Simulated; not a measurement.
C₂H₆INSi, SMILES N=C([SiH3])CI, vertical energies of changing the electron count

Computed with an electronic-structure code through its Python package.

Run as a notebook:

**Cell 1**
```python
import dft as az
```

**Cell 2**
```python
BASIS_SET = 'def2-SVPD'
XC = 'pbe0'
```

**Cell 3**
```python
def energy_of(molecule, charge=0, unpaired=0):
    calc = (
        molecule.calculation()
        .basis(gaussian=BASIS_SET)
        .functional(XC)
    )
    if charge:
        calc = calc.charge(charge)
    if unpaired:
        calc = calc.spin('collinear', total=unpaired)
    return calc.run().report['free_energy_ev']
```

**Cell 4**
```python
c2h6insi = (
    az.Crystal.molecule()
    .atom('N', [-0.53, 1.4728, 0.7608])
    .atom('C', [-0.1014, 0.4426, 0.196])
    .atom('Si', [-0.3495, -1.213, 1.0684])
    .atom('C', [0.7108, 0.4718, -1.1255])
    .atom('I', [-0.8006, 0.5385, -2.6941])
    .atom('H', [-0.4106, 2.3612, 0.1617])
    .atom('H', [0.3105, -2.3001, 0.2662])
    .atom('H', [-1.7106, -1.5422, 1.2842])
    .atom('H', [0.3923, -1.2171, 2.435])
    .atom('H', [1.2853, 1.3464, -1.127])
    .atom('H', [1.2691, -0.4179, -1.2049])
)
```

**Cell 5**
```python
parent = energy_of(c2h6insi, 0, 0)
cation = energy_of(c2h6insi, 1, 1)
print(f'E(N)   = {parent:.5f} eV')
print(f'E(N-1) = {cation:.5f} eV  (1 unpaired)')
print(f'vertical ionisation energy {cation - parent:.3f} eV')
```
Output:
```text
E(N)   = -19626.73956 eV
E(N-1) = -19617.58482 eV  (1 unpaired)
vertical ionisation energy 9.155 eV
```

At this unrelaxed geometry removing an electron costs 9.15 eV.

Notes:
- Total energies depend on the basis set; only differences at equal settings carry meaning.
- The geometry is a force-field or estimated start, not a minimum of this method, and the basis set is short of its limit. All parts are taken at fixed geometry, without zero-point energy. At an unrelaxed start these energies can be a whole eV from those at the minimum, and a small affinity can change sign.
- def2 sets replace the cores of elements past krypton by effective core potentials.
- Run time: 37 s on 1 thread of Arm Neoverse V2, with other jobs on the host, peak memory 0.66 GiB.
